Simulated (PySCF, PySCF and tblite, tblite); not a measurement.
# CF3CH(OH)CH3 (C3H5F3O): conformers and averaged spectra

Which conformers does CF3CH(OH)CH3 (C3H5F3O) (`C[C@@H](O)C(F)(F)F`) populate, and what do their averaged NMR parameters look like?

Computed with tblite 0.8.0 (tight binding) and PySCF 2.14.0 (DFT, with response routines of our own); each step states its level. Atoms count from 0 throughout.

### 1 The molecule as given

12 atoms, charge 0, multiplicity 1; geometry from: MMFF94s geometry.

Bonds of the start (Å): C0–C1 1.52, C0–H7 1.10, C0–H8 1.09, C0–H9 1.10, C1–C3 1.54, C1–H10 1.09, C1–O2 1.44, C3–F4 1.35, C3–F5 1.34, C3–F6 1.36, O2–H11 0.97.

### 2 GFN2-xTB relaxation, conformer 1

The job: settings as JSON, then the geometry in Å.

```
{"job": {"xc": "GFN2-xTB", "basis": "xTB", "kind": "relax"}, "charge": 0, "multiplicity": 1}
C     -1.260000    -0.403000    -0.117900
C     -0.008700     0.397100    -0.429800
O     -0.149200     1.697000     0.166500
C      1.245800    -0.334300     0.074800
F      1.344000    -1.580500    -0.443100
F      2.370300     0.330300    -0.232800
F      1.211900    -0.470100     1.427000
H     -1.399300    -0.517700     0.967300
H     -1.235500    -1.393600    -0.580100
H     -2.155300     0.131800    -0.482600
H      0.076500     0.534100    -1.504100
H     -0.039400     1.608200     1.128700
```

The run is started by

```console
> OMP_NUM_THREADS=1 python ens_run.py task.json out
```

This one command runs the whole study; its stages follow in the order run.

What it wrote:

```text
step      E/eV     max force
  0    -741.25353    1.223
  1    -741.30595    0.595
  2    -741.32356    0.409
  3    -741.33140    0.322
  4    -741.33655    0.190
  5    -741.33963    0.166
  6    -741.34238    0.137
  7    -741.34376    0.093
  8    -741.34459    0.073
  9    -741.34517    0.058
 10    -741.34566    0.061
 11    -741.34606    0.066
 12    -741.34642    0.052
 13    -741.34676    0.052
 14    -741.34706    0.047
 15    -741.34731    0.041
 16    -741.34754    0.042
 17    -741.34780    0.045
 18    -741.34809    0.047
 19    -741.34838    0.048
 20    -741.34868    0.051
 21    -741.34896    0.046
 22    -741.34917    0.034
 23    -741.34917    0.034
 24    -741.34924    0.022
 25    -741.34929    0.016
 26    -741.34931    0.015
 27    -741.34935    0.017
 28    -741.34938    0.019
 29    -741.34942    0.019
 30    -741.34944    0.016
 31    -741.34948    0.015
 32    -741.34952    0.016
 33    -741.34956    0.018
 34    -741.34959    0.015
 35    -741.34962    0.014
 36    -741.34964    0.015
 37    -741.34966    0.015
 38    -741.34968    0.011
 39    -741.34969    0.011
 40    -741.34970    0.011
 41    -741.34972    0.014
 42    -741.34973    0.013
 43    -741.34974    0.010
 44    -741.34976    0.012
 45    -741.34977    0.011
 46    -741.34979    0.014
 47    -741.34980    0.014
 48    -741.34981    0.011
 49    -741.34983    0.014
 50    -741.34985    0.012
 51    -741.34987    0.010
 52    -741.34988    0.007
 53    -741.34989    0.006
 54    -741.34989    0.005
 55    -741.34990    0.005
 56    -741.34990    0.005
 57    -741.34990    0.005
 58    -741.34990    0.004
 59    -741.34991    0.005
 60    -741.34991    0.005
 61    -741.34991    0.005
 62    -741.34992    0.005
 63    -741.34992    0.005
 64    -741.34992    0.004
```

Hardware: 1 thread of Intel Xeon Platinum 8375C at 2.90GHz, shared host.

The energy fell by 0.096 eV, and the atoms moved 0.06 Å (root mean square).

**GFN2-xTB relaxation, conformer 2**

The job: settings as JSON, then the geometry in Å.

```
{"job": {"xc": "GFN2-xTB", "basis": "xTB", "kind": "relax"}, "charge": 0, "multiplicity": 1}
C     -1.311800    -0.478400     0.091600
C     -0.118100     0.373300    -0.295700
O     -0.206100     1.620500     0.414300
C      1.199100    -0.364900    -0.010500
F      2.251900     0.425300    -0.293400
F      1.310900    -0.731000     1.291400
F      1.310900    -1.484900    -0.759400
H     -2.242100     0.063900    -0.133600
H     -1.329100    -0.681400     1.170100
H     -1.329700    -1.430000    -0.439900
H     -0.163700     0.597500    -1.357600
H      0.629100     2.089300     0.296700
```

What it wrote:

```text
step      E/eV     max force
  0    -741.22536    1.192
  1    -741.27563    0.465
  2    -741.28882    0.272
  3    -741.29476    0.229
  4    -741.29796    0.124
  5    -741.29952    0.100
  6    -741.30088    0.081
  7    -741.30148    0.064
  8    -741.30178    0.051
  9    -741.30194    0.036
 10    -741.30194    0.036
 11    -741.30200    0.030
 12    -741.30213    0.028
 13    -741.30220    0.029
 14    -741.30230    0.026
 15    -741.30239    0.022
 16    -741.30246    0.020
 17    -741.30253    0.026
 18    -741.30261    0.030
 19    -741.30269    0.027
 20    -741.30276    0.020
 21    -741.30282    0.019
 22    -741.30287    0.021
 23    -741.30293    0.023
 24    -741.30298    0.020
 25    -741.30302    0.017
 26    -741.30305    0.016
 27    -741.30308    0.018
 28    -741.30310    0.015
 29    -741.30312    0.012
 30    -741.30313    0.012
 31    -741.30314    0.009
 32    -741.30315    0.009
 33    -741.30316    0.008
 34    -741.30317    0.009
 35    -741.30319    0.011
 36    -741.30320    0.009
 37    -741.30321    0.007
 38    -741.30321    0.006
 39    -741.30322    0.007
 40    -741.30323    0.009
 41    -741.30324    0.010
 42    -741.30325    0.011
 43    -741.30327    0.011
 44    -741.30328    0.011
 45    -741.30330    0.011
 46    -741.30331    0.006
 47    -741.30331    0.004
```

Hardware: 1 thread of Intel Xeon Platinum 8375C at 2.90GHz, shared host.

Relaxing gained 0.078 eV and moved the atoms by 0.04 Å on average (rms).

### 3 Shieldings, conformer 1: PBE0/pcSseg-1

The job: settings as JSON, then the geometry in Å.

```
{"job": {"xc": "PBE0", "basis": "pcSseg-1", "kind": "nmr", "pop": true}, "charge": 0, "multiplicity": 1}
C     -1.266204    -0.409543    -0.102017
C     -0.020460     0.415381    -0.418270
O     -0.051227     1.696970     0.136656
C      1.227715    -0.334809     0.078962
F      1.311609    -1.573796    -0.426075
F      2.365341     0.290529    -0.235333
F      1.214366    -0.461831     1.418559
H     -1.340039    -0.584612     0.970366
H     -1.227219    -1.366798    -0.614084
H     -2.146179     0.135752    -0.431489
H      0.094990     0.557788    -1.498234
H     -0.161496     1.634282     1.094932
```

What it wrote:

```text
coarse grid: 10704 points
cycle   1  E = -491.3015442570  dE =  1.037e+00  |g| = 1.034e+00  |ddm| = 2.879e+00
cycle   2  E = -491.1015915889  dE =  2.000e-01  |g| = 1.547e+00  |ddm| = 1.381e+00
cycle   3  E = -491.4821214342  dE = -3.805e-01  |g| = 7.337e-02  |ddm| = 8.747e-01
cycle   4  E = -491.4829243322  dE = -8.029e-04  |g| = 4.269e-02  |ddm| = 7.857e-02
cycle   5  E = -491.4833231270  dE = -3.988e-04  |g| = 7.913e-03  |ddm| = 3.309e-02
cycle   6  E = -491.4833323483  dE = -9.221e-06  |g| = 3.086e-03  |ddm| = 6.079e-03
final grid: 106504 points
cycle   7  E = -491.5532448832  dE = -4.316e-05  |g| = 9.990e-03  |ddm| = 2.271e-02
cycle   8  E = -491.5532254486  dE =  1.943e-05  |g| = 1.468e-02  |ddm| = 1.492e-02
cycle   9  E = -491.5532626525  dE = -3.720e-05  |g| = 6.152e-04  |ddm| = 8.909e-03
cycle  10  E = -491.5532627183  dE = -6.579e-08  |g| = 2.407e-04  |ddm| = 5.878e-04
cycle  11  E = -491.5532627308  dE = -1.255e-08  |g| = 5.026e-05  |ddm| = 1.914e-04
cycle  12  E = -491.5532627312  dE = -3.702e-10  |g| = 1.700e-05  |ddm| = 3.763e-05
converged SCF energy = -491.5532627312

GIAO shielding tensors (ppm)
atom      isotropic    diamagn.    paramagn.     s11        s22        s33       span
  0 C      167.300     248.786     -81.487    149.759    163.248    188.892     39.133
  1 C      114.280     245.180    -130.899     93.742    109.886    139.213     45.471
  2 O      288.008     388.155    -100.148    246.600    297.129    320.295     73.695
  3 C       51.992     242.588    -190.596     46.436     52.922     56.619     10.183
  4 F      267.273     473.775    -206.502    184.413    274.343    343.062    158.649
  5 F      265.110     471.505    -206.395    179.947    267.544    347.839    167.892
  6 F      281.543     474.661    -193.119    197.801    293.260    353.567    155.766
  7 H       30.488      30.370       0.119     26.735     29.825     34.904      8.169
  8 H       30.221      29.671       0.550     25.357     28.745     36.562     11.206
  9 H       30.220      29.147       1.073     26.359     27.556     36.744     10.385
 10 H       27.611      29.381      -1.770     25.238     26.484     31.112      5.874
 11 H       30.843      32.274      -1.431     22.860     28.491     41.178     18.318
```

Run time: 19 s. Hardware: 1 thread of Intel Xeon Platinum 8375C at 2.90GHz, shared host; peak memory 0.77 GiB.

This run: HOMO -8.64 eV, LUMO 1.25 eV; dipole 2.10 D.

Orbitals, density, ELF and potential are computed afterwards from the orbital file.

Frontier orbitals at PBE0/pcSseg-1, with the share of their density that lies nearest to each atom:

| orbital | energy (eV) | lies on |
| --- | --- | --- |
| HOMO | -8.64 | O2 62 %; C0, C1, C3 about 7 % each |
| LUMO | 1.25 | H11 38 %; O2 12 %; H7 12 % |

ELF in a plane through or near 6 of the atoms.

Values, 10 rows by 14 columns:
```
0.00 0.00 0.00 0.00 0.00 0.00 0.00 0.00 0.00 0.00 0.00 0.00 0.00 0.00
0.00 0.00 0.00 0.00 0.00 0.00 0.00 0.00 0.00 0.00 0.00 0.00 0.00 0.00
0.00 0.00 0.00 0.02 0.30 0.53 0.37 0.01 0.50 0.74 0.06 0.00 0.00 0.00
0.00 0.00 0.00 0.04 0.75 0.63 0.82 0.03 0.99 1.00 0.54 0.01 0.00 0.00
0.00 0.00 0.25 0.65 0.33 0.33 0.53 0.31 0.62 0.60 0.76 0.49 0.01 0.00
0.00 0.00 0.34 0.83 0.69 0.47 0.86 0.34 0.85 0.88 1.00 0.97 0.02 0.00
0.00 0.00 0.05 0.40 0.37 0.04 0.71 0.69 0.44 0.02 0.39 0.12 0.00 0.00
0.00 0.00 0.00 0.00 0.00 0.51 0.86 0.76 0.77 0.20 0.00 0.00 0.00 0.00
0.00 0.00 0.00 0.00 0.00 0.04 0.20 0.21 0.15 0.01 0.00 0.00 0.00 0.00
0.00 0.00 0.00 0.00 0.00 0.00 0.00 0.00 0.00 0.00 0.00 0.00 0.00 0.00
```
The map spans 9.9 Å across and 8.9 Å up, centred on the molecule. Atoms in the plane (x, y in Å): C1 (0.0, -0.3), O2 (0.0, -1.7), F4 (-1.3, 1.7), F5 (-2.3, -0.1), H8 (1.3, 1.4), H9 (2.2, -0.1).

log10 of the density (e/Å³) in the same plane.

Ten even steps from ' ' (-4.0) to '@' (1.5):
```
                                                        
                                                        
                  ......                                
            ..::--======--::::::::::::....              
          ..::==++++**++++==------==----::....          
          ::--++**##%%##**++====++++++==--::..          
        ..::==++**%%@@%%##++==++******++==--::..        
      ..::====++**##%%##**++++****####**++==--::..      
    ..--==++******######********######****++==--::      
    ..==++**##%%%%########################++==--::      
    ::==++##%%@@%%########%%%%############++==--::      
    ..--==**##%%##********######**********++==--..      
      ::--==++++++++++**##%%%%##**++======--::....      
        ..--------==++**##@@@@##**++==--::::..          
            ....::--==**##%%%%##**====::..              
                ..--==++++****++++==--..                
                  ::::============--::                  
                      ..::::::::..                      
                                                        
                                                        
```
The map spans 9.9 Å across and 8.9 Å up, centred on the molecule. Atoms in the plane (x, y in Å): C1 (0.0, -0.3), O2 (0.0, -1.7), F4 (-1.3, 1.7), F5 (-2.3, -0.1), H8 (1.3, 1.4), H9 (2.2, -0.1).

On the surface of density 0.002 e/bohr³ the electrostatic potential runs from -1.28 V near O2 to 2.24 V near H11.

### 4 Single-point energy, conformer 1: r2SCAN/def2-TZVP

The job, as its differences from that of step 3:

```diff
@@ -1,2 +1,2 @@
-{"job": {"xc": "PBE0", "basis": "pcSseg-1", "kind": "nmr", "pop": true}, "charge": 0, "multiplicity": 1}
+{"job": {"xc": "r2SCAN", "basis": "def2-TZVP", "kind": "sp"}, "charge": 0, "multiplicity": 1}
 C     -1.266204    -0.409543    -0.102017
```

What it wrote:

```text
coarse grid: 48984 points
cycle   1  E = -491.8865178052  dE =  9.360e-01  |g| = 1.097e+00  |ddm| = 2.700e+00
cycle   2  E = -491.4714056525  dE =  4.151e-01  |g| = 1.945e+00  |ddm| = 1.753e+00
cycle   3  E = -492.0769701206  dE = -6.056e-01  |g| = 1.408e-01  |ddm| = 1.245e+00
cycle   4  E = -492.0804123137  dE = -3.442e-03  |g| = 7.321e-02  |ddm| = 1.595e-01
cycle   5  E = -492.0814556110  dE = -1.043e-03  |g| = 1.942e-02  |ddm| = 5.397e-02
cycle   6  E = -492.0815170226  dE = -6.141e-05  |g| = 5.624e-03  |ddm| = 1.640e-02
cycle   7  E = -492.0815222803  dE = -5.258e-06  |g| = 1.303e-03  |ddm| = 4.332e-03
final grid: 106504 points
cycle   8  E = -492.0814938118  dE = -1.628e-06  |g| = 2.693e-03  |ddm| = 6.383e-03
cycle   9  E = -492.0814920131  dE =  1.799e-06  |g| = 4.238e-03  |ddm| = 4.139e-03
cycle  10  E = -492.0814949448  dE = -2.932e-06  |g| = 4.195e-04  |ddm| = 2.574e-03
cycle  11  E = -492.0814949783  dE = -3.342e-08  |g| = 8.285e-05  |ddm| = 4.065e-04
cycle  12  E = -492.0814949793  dE = -1.069e-09  |g| = 3.679e-05  |ddm| = 7.158e-05
cycle  13  E = -492.0814949795  dE = -2.043e-10  |g| = 7.650e-06  |ddm| = 2.587e-05
converged SCF energy = -492.0814949795
```

It took 39 s on 1 thread of Intel Xeon Platinum 8375C at 2.90GHz, shared host; peak memory 0.6 GiB.

In short: HOMO -7.31 eV, LUMO 0.77 eV; dipole 2.08 D.

### 5 Shieldings, conformer 2: PBE0/pcSseg-1

The job: settings as JSON, then the geometry in Å.

```
{"job": {"xc": "PBE0", "basis": "pcSseg-1", "kind": "nmr", "pop": false}, "charge": 0, "multiplicity": 1}
C     -1.326685    -0.475901     0.104739
C     -0.133563     0.385034    -0.288978
O     -0.175162     1.579382     0.437400
C      1.176337    -0.365743     0.000389
F      2.241913     0.419585    -0.253631
F      1.291371    -0.765537     1.268360
F      1.309902    -1.453619    -0.770965
H     -2.240156     0.064190    -0.123654
H     -1.295146    -0.671459     1.173367
H     -1.310997    -1.414894    -0.440970
H     -0.136281     0.576712    -1.375647
H      0.599664     2.121564     0.243563
```

What it wrote:

```text
coarse grid: 10704 points
cycle   1  E = -491.2988262339  dE =  1.039e+00  |g| = 1.038e+00  |ddm| = 2.877e+00
cycle   2  E = -491.0916398974  dE =  2.072e-01  |g| = 1.560e+00  |ddm| = 1.399e+00
cycle   3  E = -491.4811080143  dE = -3.895e-01  |g| = 6.894e-02  |ddm| = 8.939e-01
cycle   4  E = -491.4817443560  dE = -6.363e-04  |g| = 4.342e-02  |ddm| = 7.706e-02
cycle   5  E = -491.4821492790  dE = -4.049e-04  |g| = 6.616e-03  |ddm| = 3.202e-02
cycle   6  E = -491.4821551769  dE = -5.898e-06  |g| = 2.907e-03  |ddm| = 4.860e-03
final grid: 106504 points
cycle   7  E = -491.5535901350  dE = -4.237e-05  |g| = 9.942e-03  |ddm| = 2.081e-02
cycle   8  E = -491.5535718770  dE =  1.826e-05  |g| = 1.443e-02  |ddm| = 1.470e-02
cycle   9  E = -491.5536075701  dE = -3.569e-05  |g| = 6.372e-04  |ddm| = 8.746e-03
cycle  10  E = -491.5536076416  dE = -7.151e-08  |g| = 2.486e-04  |ddm| = 6.036e-04
cycle  11  E = -491.5536076551  dE = -1.348e-08  |g| = 4.601e-05  |ddm| = 1.904e-04
cycle  12  E = -491.5536076554  dE = -3.049e-10  |g| = 1.753e-05  |ddm| = 3.627e-05
converged SCF energy = -491.5536076554

GIAO shielding tensors (ppm)
atom      isotropic    diamagn.    paramagn.     s11        s22        s33       span
  0 C      170.017     247.025     -77.008    155.668    165.992    188.391     32.723
  1 C      113.977     244.860    -130.883     98.193    105.363    138.375     40.182
  2 O      297.737     387.709     -89.972    258.912    278.205    356.093     97.181
  3 C       51.895     243.066    -191.170     45.626     54.164     55.895     10.269
  4 F      269.499     473.287    -203.788    178.192    274.760    355.545    177.353
  5 F      279.374     473.581    -194.208    197.183    291.919    349.020    151.838
  6 F      268.651     473.517    -204.866    184.269    275.117    346.567    162.297
  7 H       30.183      28.472       1.711     26.031     27.580     36.937     10.906
  8 H       30.111      29.153       0.958     26.087     29.117     35.128      9.041
  9 H       30.447      29.159       1.288     25.641     29.091     36.609     10.968
 10 H       27.453      30.030      -2.577     24.660     26.542     31.156      6.496
 11 H       30.159      31.406      -1.246     20.418     27.452     42.609     22.191
```

Wall time 11 s (1 thread of Intel Xeon Platinum 8375C at 2.90GHz, shared host); peak memory 0.77 GiB.

Key values: HOMO -8.65 eV, LUMO 1.25 eV; dipole 1.59 D.

### 6 Single-point energy, conformer 2: r2SCAN/def2-TZVP

The job, as its differences from that of step 5:

```diff
@@ -1,2 +1,2 @@
-{"job": {"xc": "PBE0", "basis": "pcSseg-1", "kind": "nmr", "pop": false}, "charge": 0, "multiplicity": 1}
+{"job": {"xc": "r2SCAN", "basis": "def2-TZVP", "kind": "sp"}, "charge": 0, "multiplicity": 1}
 C     -1.326685    -0.475901     0.104739
```

What it wrote:

```text
coarse grid: 48984 points
cycle   1  E = -491.8853510527  dE =  9.380e-01  |g| = 1.101e+00  |ddm| = 2.689e+00
cycle   2  E = -491.4487320273  dE =  4.366e-01  |g| = 1.973e+00  |ddm| = 2.196e+00
cycle   3  E = -492.0781093657  dE = -6.294e-01  |g| = 1.372e-01  |ddm| = 1.682e+00
cycle   4  E = -492.0811279104  dE = -3.019e-03  |g| = 7.738e-02  |ddm| = 1.662e-01
cycle   5  E = -492.0822454261  dE = -1.118e-03  |g| = 1.762e-02  |ddm| = 5.395e-02
cycle   6  E = -492.0822937774  dE = -4.835e-05  |g| = 5.805e-03  |ddm| = 1.545e-02
cycle   7  E = -492.0822997333  dE = -5.956e-06  |g| = 1.243e-03  |ddm| = 4.942e-03
final grid: 106504 points
cycle   8  E = -492.0822989102  dE = -1.695e-06  |g| = 2.683e-03  |ddm| = 6.460e-03
cycle   9  E = -492.0822971807  dE =  1.730e-06  |g| = 4.193e-03  |ddm| = 4.374e-03
cycle  10  E = -492.0823000226  dE = -2.842e-06  |g| = 4.198e-04  |ddm| = 2.848e-03
cycle  11  E = -492.0823000555  dE = -3.289e-08  |g| = 8.674e-05  |ddm| = 4.416e-04
cycle  12  E = -492.0823000567  dE = -1.267e-09  |g| = 3.454e-05  |ddm| = 7.775e-05
cycle  13  E = -492.0823000569  dE = -1.872e-10  |g| = 8.175e-06  |ddm| = 2.436e-05
converged SCF energy = -492.0823000569
```

Wall time 37 s (1 thread of Intel Xeon Platinum 8375C at 2.90GHz, shared host); peak memory 0.61 GiB.

In short: HOMO -7.33 eV, LUMO 0.78 eV; dipole 1.56 D.

### 7 Couplings, conformer 1: B3LYP/pcJ-1+6-31G*

The job: settings as JSON, then the geometry in Å.

```
{"job": {"xc": "B3LYP", "basis": {"default": "6-31G*", "H": "pcJ-1", "F": "pcJ-1"}, "nuclei": ["H", "F", "P", "Si", "B"], "kind": "j"}, "charge": 0, "multiplicity": 1}
C     -1.266204    -0.409543    -0.102017
C     -0.020460     0.415381    -0.418270
O     -0.051227     1.696970     0.136656
C      1.227715    -0.334809     0.078962
F      1.311609    -1.573796    -0.426075
F      2.365341     0.290529    -0.235333
F      1.214366    -0.461831     1.418559
H     -1.340039    -0.584612     0.970366
H     -1.227219    -1.366798    -0.614084
H     -2.146179     0.135752    -0.431489
H      0.094990     0.557788    -1.498234
H     -0.161496     1.634282     1.094932
```

What it wrote:

```text
coarse grid: 10704 points
cycle   1  E = -491.8966864402  dE =  1.012e+00  |g| = 1.106e+00  |ddm| = 2.906e+00
cycle   2  E = -491.6079488207  dE =  2.887e-01  |g| = 1.752e+00  |ddm| = 1.660e+00
cycle   3  E = -492.1023764536  dE = -4.944e-01  |g| = 9.069e-02  |ddm| = 1.081e+00
cycle   4  E = -492.1036934925  dE = -1.317e-03  |g| = 5.331e-02  |ddm| = 1.116e-01
cycle   5  E = -492.1043406076  dE = -6.471e-04  |g| = 9.768e-03  |ddm| = 4.402e-02
cycle   6  E = -492.1043553366  dE = -1.473e-05  |g| = 3.758e-03  |ddm| = 7.868e-03
cycle   7  E = -492.1043575224  dE = -2.186e-06  |g| = 5.812e-04  |ddm| = 2.500e-03
final grid: 106504 points
cycle   8  E = -492.0983313937  dE = -1.333e-04  |g| = 7.654e-03  |ddm| = 1.853e-02
cycle   9  E = -492.0983229768  dE =  8.417e-06  |g| = 1.046e-02  |ddm| = 1.141e-02
cycle  10  E = -492.0983419972  dE = -1.902e-05  |g| = 7.204e-04  |ddm| = 6.451e-03
cycle  11  E = -492.0983420629  dE = -6.570e-08  |g| = 3.585e-04  |ddm| = 6.503e-04
cycle  12  E = -492.0983420890  dE = -2.615e-08  |g| = 3.826e-05  |ddm| = 2.506e-04
cycle  13  E = -492.0983420893  dE = -2.051e-10  |g| = 1.867e-05  |ddm| = 3.632e-05
converged SCF energy = -492.0983420893

Indirect spin-spin couplings (Hz)
  i      j    bonds     total        FC       PSO       DSO        SD
  4 F    5 F    2     66.255    37.021   -22.548    -0.306    52.088
  4 F    6 F    2     81.144    42.020   -14.250    -0.225    53.598
  4 F    8 H    4      5.025     5.352    -1.555     1.441    -0.213
  4 F    9 H    4      0.843     1.192     0.967    -1.210    -0.106
  4 F   10 H    3     -2.571    -2.854     0.554     0.139    -0.410
  4 F   11 H    4     -1.892    -1.034     0.860    -1.592    -0.127
  5 F    6 F    2     60.384    40.440   -31.196    -0.230    51.370
  5 F    7 H    4     -1.339    -0.820     0.948    -1.432    -0.034
  5 F    8 H    4     -1.791    -1.139     0.740    -1.319    -0.073
  5 F    9 H    4      4.257     4.363     1.230    -1.491     0.155
  5 F   10 H    3      2.126     1.510     0.695     0.348    -0.427
  6 F    7 H    4      2.238     1.989    -0.985     1.452    -0.217
  6 F    8 H    4      0.688     0.406     0.980    -0.458    -0.240
  6 F   10 H    3     14.713    15.351     1.333    -2.052     0.080
  6 F   11 H    4     -0.159    -0.283    -1.320     1.790    -0.345
  7 H    8 H    2    -14.633   -14.207     1.718    -2.144         -
  7 H    9 H    2    -13.594   -13.151     1.866    -2.309         -
  7 H   10 H    3     12.812    13.734     1.667    -2.590         -
  7 H   11 H    4      0.458    -0.061    -1.334     1.853         -
  8 H    9 H    2    -14.929   -14.430     1.938    -2.437         -
  8 H   10 H    3      2.734     2.723    -0.036     0.047         -
  8 H   11 H    4     -1.515    -0.914     1.214    -1.815         -
  9 H   10 H    3      4.183     4.246     0.145    -0.209         -
  9 H   11 H    4     -0.451    -0.251     0.293    -0.493         -
 10 H   11 H    3     16.253    17.600     2.914    -4.261         -
```

Wall time 23 s (1 thread of Intel Xeon Platinum 8375C at 2.90GHz, shared host); peak memory 0.79 GiB.

This run: HOMO -8.13 eV, LUMO 1.00 eV; dipole 2.10 D.

[end of part 1 of 2]
